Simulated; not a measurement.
# Na2Fe: one candidate structure, part 2 of 2

Where does Na2Fe go from the start given, AlB2 type (P6/mmm, No. 191)?

DFT PBE, scalar-relativistic, plane waves, PAW. Earlier steps stand in the parts before.

**4. Coarse relaxation**

The input, input.yaml:

```yaml
crystal:
  lattice:
    - [5.3772674943, 0.0, 0.0]
    - [-2.6886337472, 4.656850253, 0.0]
    - [0.0, 0.0, 2.6085475773]
  atoms:
    - { symbol: Na, position: [0.3333333333, 0.6666666667, 0.5] }
    - { symbol: Na, position: [0.6666666667, 0.3333333333, 0.5] }
    - { symbol: Fe, position: [0.0, 0.0, 0.0], spin: 3.19 }
basis:
  ecutwfc: 420
kpoints:
  mp_grid: { grid: [6, 6, 6] }
hamiltonian:
  xc: pbe
scf:
  occupations: { method: gaussian, width: 0.1 }
  lower_state_search: "off"
output:
  forces: true
  stress: true
  eigenvalues: true
  populations: true
magnetization:
  spin_polarized: true
relax:
  adjacent_minimum: "off"
  f_tol: 0.04
  max_steps: 70
  cell: { stress_tol: 0.4 }
```

The run is started by

```bash
> dft run input.yaml --threads 1 --pin off --max-ram 2560MiB --backend cpu --events-out ev --progress --plain --runs-dir out
```

Standard output, cut to the lines that bear on the results:

```text
Warning: RAYON_NUM_THREADS=1 ignored (pool sized by the plan → 1); use --threads N
[...]
Pseudopotentials: kind: paw
Pseudopotential: Na, paw, valence charge 9, recommended cutoff 420 eV (normal), Na.paw
Pseudopotential: Fe, paw, valence charge 16, recommended cutoff 420 eV (normal), Fe.paw
Functional definition: PBE
[...]
Crystal: 3 atoms, lattice volume = 65.321 Å³
Basis set: ecut = 420 eV, 1275 PW (Γ), exchange–correlation on 72×72×36 points (8 copies of the dense FFT grid, shifted against one another)
Bands: 23, of which v1, the nominal top of the filled ones, is band 17 counted from 1 (16 counted from 0)
Symmetry: 24 space group operations
Space group: P6/mmm (ITA 191), of the structure as read, at distance tolerance 4.0e-5 Å
Magnetic group: BNS 191.233 (UNI 1463), of the structure as read, at distance tolerance 4.0e-5 Å
k-points: 28 of 216
[...]
Starting moments: Σ|m| = 3.19 μB on 1 of 3 sites
[...]
  P = ⅓ Tr σ = 0.1379 GPa (1.379 kbar)
--- Band table (eV; the first three rows and the last of 56) ---
[... band rows left out ...]
[...]
--- Relaxed structure (2 steps of the walk, 2 accepted, 1 SCFs on fresh bases) ---
  F+E_penalty+E_count = -7451.09755513 eV   max|allowed force component| = 8.481e-18 eV/Å   (the final SCF, on the basis selected at the relaxed cell)
  cell:  # Å, volume = 64.9163 Å³
    - [5.355088575896066, 2.8748328794254015e-11, -1.1057651234522845e-30]
    - [-2.67754428797293, 4.637642746227452, -1.7838058137260353e-19]
    - [0.0, -9.992037709998243e-20, 2.613906698976252]
  atoms:
    - { symbol: Na, position: [0.3333333333333333, 0.6666666666666665, 0.4999999999999999] }
    - { symbol: Na, position: [0.6666666666666666, 0.33333333333333326, 0.4999999999999999] }
    - { symbol: Fe, position: [-2.0513500442665892e-35, -9.190427194977383e-36, 7.24454326306137e-71] }
--- Löwdin populations: 3 sites ---
  site symbol       q [e]    m [muB]
     0     Na      8.8000    -0.0862
     1     Na      8.8000    -0.0862
     2     Fe     16.0267     3.0410
  spilling = 0.010982 (of n_electrons = 34.000000)
```

Wall time 7.4 s (1 thread of Intel Xeon 6975P-C (Granite Rapids), shared host); peak memory 0.4 GiB.

Relaxation path:

```csv
step,E - E(step 1) (eV/cell),largest force component (eV/Å),pressure (GPa),volume (Å³)
1,0.0000,0.0000,0.01,65.32
2,-0.0007,0.0000,0.14,64.92
3,-0.0007,0.0000,0.14,64.92
```

Step 1 is the start. Step 3 repeats the geometry before it on a plane-wave basis chosen anew for that cell, so its energy need not be comparable with the rows above.

|  | before | after | change |
| --- | --- | --- | --- |
| a (Å) | 5.377 | 5.355 | -0.4 % |
| b (Å) | 5.377 | 5.355 | -0.4 % |
| c (Å) | 2.609 | 2.614 | +0.2 % |
| volume (Å³/atom) | 21.77 | 21.64 | -0.6 % |
| shortest distance (Å) | 2.609 | 2.614 | +0.2 % |
| space group (0.01 Å) | P6/mmm | P6/mmm | same |

Forces and stress were held to the start's 24 operations: a distortion of lower symmetry was not tested.

By site:

```tsv
atom	moment in the atom's sphere (μB)	Löwdin electrons
Na1	-0.03	8.80
Na2	-0.03	8.80
Fe3	2.93	16.03
```

The Löwdin counts miss 0.37 of the 34 electrons, which the atomic orbitals do not span, so they are no charges.

**5. Full relaxation**

The input, input.yaml:

```yaml
crystal:
  lattice:
    - [5.3550885759, 0.0, 0.0]
    - [-2.6775442879, 4.6376427462, 0.0]
    - [0.0, 0.0, 2.613906699]
  atoms:
    - { symbol: Na, position: [0.3333333333, 0.6666666667, 0.5] }
    - { symbol: Na, position: [0.6666666667, 0.3333333333, 0.5] }
    - { symbol: Fe, position: [0.0, 0.0, 0.0], spin: 3.23 }
basis:
  ecutwfc: 420
kpoints:
  mp_grid: { grid: [12, 12, 18] }
hamiltonian:
  xc: pbe
scf:
  occupations: { method: gaussian, width: 0.1 }
output:
  forces: true
  stress: true
  eigenvalues: true
  populations: true
magnetization:
  spin_polarized: true
relax:
  adjacent_minimum: "off"
  f_tol: 0.01
  max_steps: 80
  cell: { stress_tol: 0.05 }
```

The run is started by

```bash
> dft run input.yaml --threads 1 --pin off --max-ram 2560MiB --backend cpu --events-out ev --progress --plain --runs-dir out
```

Standard output:

```text
Warning: RAYON_NUM_THREADS=1 ignored (pool sized by the plan → 1); use --threads N
Engine: dft, x86_64-unknown-linux-gnu
Pseudopotentials: kind: paw
Pseudopotential: Na, paw, valence charge 9, recommended cutoff 420 eV (normal), Na.paw
Pseudopotential: Fe, paw, valence charge 16, recommended cutoff 420 eV (normal), Fe.paw
Functional definition: PBE
  parameter kappa = 0.804
  parameter beta = 0.06672455060314922
  exchange = pbe_x(kappa = kappa, mu = beta*pi^2/3)
  correlation = pbe_c(beta = beta)
Crystal: 3 atoms, lattice volume = 64.916 Å³
Basis set: ecut = 420 eV, 1251 PW (Γ), exchange–correlation on 72×72×36 points (8 copies of the dense FFT grid, shifted against one another)
Bands: 23, of which v1, the nominal top of the filled ones, is band 17 counted from 1 (16 counted from 0)
Symmetry: 24 space group operations
Space group: P6/mmm (ITA 191), of the structure as read, at distance tolerance 4.0e-5 Å
Magnetic group: BNS 191.233 (UNI 1463), of the structure as read, at distance tolerance 4.0e-5 Å
k-points: 190 of 2592
Non-local potential: Na, projectors of the file, l = 0: 3, l = 1: 2, l = 2: 1
Non-local potential: Fe, projectors of the file, l = 0: 3, l = 1: 2, l = 2: 3, l = 3: 1
PAW form: soft (Blöchl's): semilocal exchange-correlation on the pseudo side does not see the compensation charge
PAW one-centre angular grid: Na, 110 points (default); XC on 64 Gauss nodes
PAW one-centre angular grid: Fe, 590 points (default); XC on 64 Gauss nodes
Initial density: superposition of atomic densities (chi_scale 0.1, normalization cell, long waves kept (reshape's long-wave potential 0.00 eV rms))
Starting moments: Σ|m| = 3.23 μB on 1 of 3 sites
Initial wavefunctions: pseudopotential atomic-orbital guess
Functional: x = pbe(κ = 0.804, μ = 0.2195149727645171), c = pbe(β = 0.06672455060314922)
SCF iter   1: F=—  HF=-7451.240766 eV  |F-HF|=—  |Δ(HF+E_count)|=         —  Δρ=3.86e-2 (↑1.82e-2 ↓3.86e-2)  dr2=2.02e0  dr2_m=1.05e-1  M=3.189 μB ∫|m|=3.499 μB  β_m=0.30  ethr=3.10e-3  ⟨swp⟩=5.4  Hψ=33409  notcnv=0
Mixer restart at iter 1: flushing history
preconditioner: auto → Kerker (q_TF=auto, 2.450 Å⁻¹)  [metal: Δε(μ)=0.003 eV  Ē_g=5.097 eV  σ=0.100 eV  W_gap=0.02  n_scr=14 (ndim 8)  ℏωp=14.6 eV  f_vac=0.000  D(μ)=2.46/eV (n_scr^D=14)]
spin=Collinear: Kerker preconditioning applied to the charge; magnetization (m = ρ↑ − ρ↓) channel mixes plain (no charge-response kernel on spin).
SCF iter   2: F=—  HF=-7450.805773 eV  |F-HF|=—  |Δ(HF+E_count)|=   4.35e-1  Δρ=1.79e-2 (↑1.13e-2 ↓1.79e-2)  dr2=2.91e-1  dr2_m=6.85e-2  M=3.121 μB ∫|m|=3.463 μB  β_m=0.37  ethr=3.10e-3  ⟨swp⟩=2.0  Hψ=15120  notcnv=0  defer=416
SCF iter   3: F=—  HF=-7450.850386 eV  |F-HF|=—  |Δ(HF+E_count)|=         —  Δρ=7.96e-3 (↑6.67e-3 ↓7.96e-3)  dr2=5.70e-2  dr2_m=1.23e-2  M=3.028 μB ∫|m|=3.414 μB  β_m=0.37  ethr=8.55e-4  ⟨swp⟩=2.0  Hψ=10897  notcnv=0  defer=418
Mixer restart at iter 3: flushing history
SCF iter   4: F=—  HF=-7450.917134 eV  |F-HF|=—  |Δ(HF+E_count)|=   6.67e-2  Δρ=6.31e-3 (↑3.86e-3 ↓6.31e-3)  dr2=2.97e-2  dr2_m=5.02e-3  M=2.962 μB ∫|m|=3.373 μB  β_m=0.66  ethr=1.68e-4  ⟨swp⟩=2.0  Hψ=12469  notcnv=0  defer=417
SCF iter   5: F=—  HF=-7451.015990 eV  |F-HF|=—  |Δ(HF+E_count)|=   9.89e-2  Δρ=5.78e-3 (↑2.25e-3 ↓5.78e-3)  dr2=2.09e-2  dr2_m=8.25e-3  M=2.858 μB ∫|m|=3.314 μB  β_m=0.83  ethr=8.72e-5  ⟨swp⟩=2.0  Hψ=16456  notcnv=0  defer=419
SCF iter   6: F=—  HF=-7451.040587 eV  |F-HF|=—  |Δ(HF+E_count)|=   2.46e-2  Δρ=4.34e-3 (↑2.10e-3 ↓4.34e-3)  dr2=2.85e-2  dr2_m=9.51e-4  M=2.795 μB ∫|m|=3.282 μB  β_m=0.68  ethr=6.14e-5  ⟨swp⟩=1.9  Hψ=12096  notcnv=0  defer=419
SCF iter   7: F=—  HF=-7451.041003 eV  |F-HF|=—  |Δ(HF+E_count)|=   4.16e-4  Δρ=1.16e-3 (↑6.87e-4 ↓1.16e-3)  dr2=1.45e-3  dr2_m=6.75e-5  M=2.796 μB ∫|m|=3.293 μB  β_m=0.81  ethr=6.14e-5  ⟨swp⟩=2.0  Hψ=15229  notcnv=0  defer=440
SCF iter   8: F=—  HF=-7451.040851 eV  |F-HF|=—  |Δ(HF+E_count)|=   1.52e-4  Δρ=5.11e-4 (↑2.78e-4 ↓5.11e-4)  dr2=7.86e-4  dr2_m=1.62e-5  M=2.796 μB ∫|m|=3.296 μB  β_m=0.81  ethr=4.27e-6  ⟨swp⟩=2.0  Hψ=15464  notcnv=0  defer=420
SCF iter   9: F=—  HF=-7451.040806 eV  |F-HF|=—  |Δ(HF+E_count)|=   4.50e-5  Δρ=2.72e-4 (↑1.73e-4 ↓2.72e-4)  dr2=2.04e-4  dr2_m=2.67e-6  M=2.794 μB ∫|m|=3.300 μB  β_m=0.91  ethr=2.31e-6  ⟨swp⟩=1.2  Hψ=8922  notcnv=0  defer=420
SCF iter  10: F=—  HF=-7451.040790 eV  |F-HF|=—  |Δ(HF+E_count)|=   1.58e-5  Δρ=6.70e-5 (↑6.70e-5 ↓6.12e-5)  dr2=1.21e-5  dr2_m=4.64e-8  M=2.795 μB ∫|m|=3.303 μB  β_m=0.95  ethr=6.00e-7  ⟨swp⟩=1.6  Hψ=9202  notcnv=0  defer=420
SCF iter  11: F=—  HF=-7451.040794 eV  |F-HF|=—  |Δ(HF+E_count)|=   3.28e-6  Δρ=2.32e-5 (↑1.08e-5 ↓2.32e-5)  dr2=7.54e-7  dr2_m=2.94e-8  M=2.795 μB ∫|m|=3.304 μB  β_m=0.98  ethr=3.55e-8  ⟨swp⟩=2.0  Hψ=10317  notcnv=0  defer=418
SCF iter  12: F=—  HF=-7451.040794 eV  |F-HF|=—  |Δ(HF+E_count)|=   2.21e-8  Δρ=7.13e-6 (↑1.93e-6 ↓7.13e-6)  dr2=4.91e-8  dr2_m=7.16e-9  M=2.795 μB ∫|m|=3.304 μB  β_m=0.99  ethr=2.22e-9  ⟨swp⟩=2.0  Hψ=10331  notcnv=0  defer=418
SCF iter  13: F=-7451.040794 eV  HF=-7451.040794 eV  |F-HF|=2.17e-8  |Δ(HF+E_count)|=   1.72e-8  Δρ=4.90e-6 (↑1.10e-6 ↓4.90e-6)  dr2=2.59e-8  dr2_m=2.47e-9  M=2.795 μB ∫|m|=3.304 μB  ethr=1.44e-10  ⟨swp⟩=5.6  Hψ=29663  notcnv=0
SCF 1 converged in 13 iterations: F = -7451.040794 eV  dr2 = 2.59e-8
relax step   1: F+E_penalty+E_count = -7451.04079351 eV  Δ(F+E_penalty+E_count) = +0.000e0 eV  max|allowed force component| = 1.156e-17 eV/Å  Δτ_max = 0.0000 Å  P = +0.365 GPa  Ω = 64.916 Å³  (13 SCF iters, dr2 threshold 1.00e-7 eV, accepted)
[... 13 lines left out ...]
relax step   2: F+E_penalty+E_count = -7451.04611541 eV  Δ(F+E_penalty+E_count) = -5.322e-3 eV  max|allowed force component| = 9.252e-18 eV/Å  Δτ_max = 0.0000 Å  P = +0.429 GPa  Ω = 64.660 Å³  energy of the carried Pulay correction = +2.393e-5 eV  (6 SCF iters, dr2 threshold 3.00e-7 eV, accepted)
[... 14 lines left out ...]
relax step   3: F+E_penalty+E_count = -7451.05129887 eV  Δ(F+E_penalty+E_count) = -5.183e-3 eV  max|allowed force component| = 2.544e-17 eV/Å  Δτ_max = 0.0000 Å  P = -0.057 GPa  Ω = 65.907 Å³  energy of the carried Pulay correction = -1.144e-4 eV  (8 SCF iters, dr2 threshold 3.00e-7 eV, accepted)
[... 11 lines left out ...]
relax step   4: F+E_penalty+E_count = -7451.05136010 eV  Δ(F+E_penalty+E_count) = -6.123e-5 eV  max|allowed force component| = 9.252e-18 eV/Å  Δτ_max = 0.0000 Å  P = +0.003 GPa  Ω = 65.729 Å³  energy of the carried Pulay correction = -9.608e-5 eV  (7 SCF iters, dr2 threshold 1.57e-8 eV, accepted)
[... 14 lines left out ...]
relax step   5: F+E_penalty+E_count = -7451.05149020 eV  Δ(F+E_penalty+E_count) = -1.301e-4 eV  max|allowed force component| = 9.637e-18 eV/Å  Δτ_max = 0.0000 Å  P = +0.008 GPa  Ω = 65.729 Å³  stress off target by 1.09e-2 GPa  SCF on the basis re-selected at this cell (its energy is not comparable with the rows above)  (11 SCF iters)
basis re-selected at this cell: Δ(F+E_penalty+E_count) = -1.301e-4 eV, ΔP = +0.005 GPa vs the last step (what re-selecting the basis moved, of the pressure what is left beyond the Pulay correction that the steps carried, after the strain that the cell walked since its last selection, with what the two solves' SCF thresholds leave and, on support functions, any second-order correction that the steps lacked; it is no measure of the basis error at this ecutwfc). This SCF's stress stands 1.09e-2 GPa from its target on what of the cell is left free (relax.cell.stress_tol is 5.00e-2 GPa) and its largest allowed force component is 9.64e-18 eV/Å (relax.f_tol is 1.00e-2 eV/Å): within both
SCF converged after 11 iterations
Magnetization: 2.8042 μB (18.4021 up, 15.5979 down)
Absolute magnetization: 3.3225 μB (∫|ρ↑−ρ↓|, with the PAW one-centre terms)
Spin contamination: 0.2228 ħ² per cell (⟨S²⟩ above its minimum at these occupations)
Per-site moments (μB) at R_I (Å): [(-0.029288364756077424, 1.1100560484939432), (-0.029288364756077233, 1.1100560484939432), (2.9856678815413895, 1.1100560484939432)]
Free energy (F): -7451.051490 eV
Harris-Foulkes:  -7451.051490 eV  (|F-HF|=1.00e-11)
Internal energy: -7451.033476 eV  (E = F + TS)
E sigma→0 (E₀):  -7451.042483 eV
Entropy (-TS):   -0.018014 eV (-6.005 meV/atom)
Fermi energy:    5.715770 eV
--- Per-component energies (eV) ---
  E_band       = -823.554349
  E_kinetic    = 585.628148
  E_local      = -5689.171437  (includes V_loc(G=0)·N_el)
  E_nonlocal   = 458.255707
  E_hartree    = 2227.661528
  E_xc         = -191.683119
  E_vxc        = -246.322726  (∫ρ·V_xc dr)
  E_paw        = -1897.795704  (= ΣΔE_a)
  E_vpaw       = -387.267668  (= ΣTr[D̂ρ^β])
  E_aug_tail   = 0.000791  (compensation charges beyond the density's cutoff)
  E_ewald      = -2943.929389
  E_smearing   = -0.018014  (= −TS)
  E_closure    = 0.000000  (closes the sum)
  Σ components = -7451.051490   (vs F -7451.051490, Δ=0.00e0)
--- Forces (eV/Å), atoms counted from 1 ---
  atom   1  Na     0.00000000    -0.00000000     0.00000000
  atom   2  Na    -0.00000000     0.00000000    -0.00000000
  atom   3  Fe    -0.00000000     0.00000000     0.00000000
  max |Σ_I F_I| component: 5.78e-18 eV/Å
--- Stress (GPa, compression-positive) ---
        0.006881       0.000000      -0.000000
        0.000000       0.006881      -0.000000
       -0.000000      -0.000000       0.010897
  P = ⅓ Tr σ = 0.0082 GPa (0.082 kbar)
--- Band table (eV; the first three rows and the last of 380) ---
  k-point 0 ↑: bands = ["-82.9394", "-49.1721", "-49.1721", "-48.5708", "-46.9459", "-46.9325", "-18.8806", "-18.8806", "-18.7944", "-18.7944", "-18.7520", "-18.7390", "0.6625", "2.5891", "2.8260", "2.8260", "3.9961", "3.9961", "6.9920", "6.9920", "8.8697", "9.0094", "9.0094"]
  k-point 1 ↑: bands = ["-82.9391", "-49.1718", "-49.1718", "-48.5740", "-46.9447", "-46.9313", "-18.8790", "-18.8790", "-18.7932", "-18.7932", "-18.7633", "-18.7496", "0.7348", "2.6299", "2.8351", "2.8351", "3.9431", "3.9431", "7.0910", "7.0910", "8.9188", "9.0559", "9.0559"]
  k-point 2 ↑: bands = ["-82.9383", "-49.1710", "-49.1710", "-48.5832", "-46.9413", "-46.9280", "-18.8744", "-18.8744", "-18.7957", "-18.7895", "-18.7895", "-18.7803", "0.9497", "2.7491", "2.8616", "2.8616", "3.8030", "3.8030", "7.3706", "7.3706", "9.0658", "9.1963", "9.1963"]
  k-point 189 ↓: bands = ["-79.6252", "-46.9180", "-46.9180", "-45.8048", "-45.8048", "-45.6976", "-19.1198", "-19.1198", "-18.8583", "-18.8096", "-18.8096", "-18.7606", "5.0308", "5.0308", "6.0772", "6.0772", "6.0801", "7.2366", "8.2489", "8.2489", "9.4965", "10.8342", "10.8342"]
--- Relaxed structure (4 steps of the walk, 4 accepted, 1 SCFs on fresh bases) ---
  F+E_penalty+E_count = -7451.05149020 eV   max|allowed force component| = 9.637e-18 eV/Å   (the final SCF, on the basis selected at the relaxed cell)
  cell:  # Å, volume = 65.7295 Å³
    - [5.310730605645374, -2.8628331321548548e-11, 2.103401636569273e-18]
    - [-2.655365302797894, 4.599227617158726, -1.0517008182748168e-18]
    - [1.02670489023961e-18, 1.0438336933093554e-35, 2.6910449660459226]
  atoms:
    - { symbol: Na, position: [0.33333333333333326, 0.6666666666666666, 0.5] }
    - { symbol: Na, position: [0.6666666666666665, 0.33333333333333326, 0.5] }
    - { symbol: Fe, position: [5.603304236006469e-34, -1.0612764367892243e-34, -7.418412301374843e-68] }
--- Löwdin populations: 3 sites ---
  site symbol       q [e]    m [muB]
     0     Na      8.8237    -0.0763
     1     Na      8.8237    -0.0763
     2     Fe     16.0079     3.0587
  spilling = 0.010140 (of n_electrons = 34.000000)
```

Run time: 84 s. Hardware: 1 thread of Intel Xeon 6975P-C (Granite Rapids), shared host; peak memory 0.71 GiB.

Relaxation path:

| step | E - E(step 1) (eV/cell) | largest force component (eV/Å) | pressure (GPa) | volume (Å³) |
| --- | --- | --- | --- | --- |
| 1 | 0.0000 | 0.0000 | 0.37 | 64.92 |
| 2 | -0.0053 | 0.0000 | 0.43 | 64.66 |
| 3 | -0.0105 | 0.0000 | -0.06 | 65.91 |
| 4 | -0.0106 | 0.0000 | 0.00 | 65.73 |
| 5 | -0.0107 | 0.0000 | 0.01 | 65.73 |

Step 1 is the start. Step 5 repeats the geometry before it on a plane-wave basis chosen anew for that cell, so its energy need not be comparable with the rows above.

|  | before | after | change |
| --- | --- | --- | --- |
| a (Å) | 5.355 | 5.311 | -0.8 % |
| b (Å) | 5.355 | 5.311 | -0.8 % |
| c (Å) | 2.614 | 2.691 | +3.0 % |
| volume (Å³/atom) | 21.64 | 21.91 | +1.3 % |
| shortest distance (Å) | 2.614 | 2.691 | +3.0 % |
| space group (0.01 Å) | P6/mmm | P6/mmm | same |

Forces and stress were held to the start's 24 operations: a distortion of lower symmetry was not tested.

By site:

```tsv
atom	moment in the atom's sphere (μB)	Löwdin electrons
Na1	-0.03	8.82
Na2	-0.03	8.82
Fe3	2.99	16.01
```

The Löwdin counts miss 0.34 of the 34 electrons, which the atomic orbitals do not span, so they are no charges.

**6. Results**

The summary covers parts 1 to 2. Changes of volume or cell count from the first structure of part 1.

Formation energies count from the elements, computed with the same settings in runs not shown here.

```
                          quantity                                                                       value
                              cell  a = 5.311 Å, b = 5.311 Å, c = 2.691 Å, α = 90.00°, β = 90.00°, γ = 120.00°
                       space group                                                            P6/mmm (No. 191)
                            volume                                                               21.91 Å³/atom
                   gap on the mesh                                                                none (metal)
formation energy from the elements                                                              +0.758 eV/atom
                    largest moment                                                                     2.99 μB
```

**Reading.** The space group stayed P6/mmm, and from the first guess the volume went from 16.35 to 21.91 Å³/atom. The formation energy of +0.76 eV/atom is positive, so the elements lie lower than this structure; another structure of the compound can lie lower.
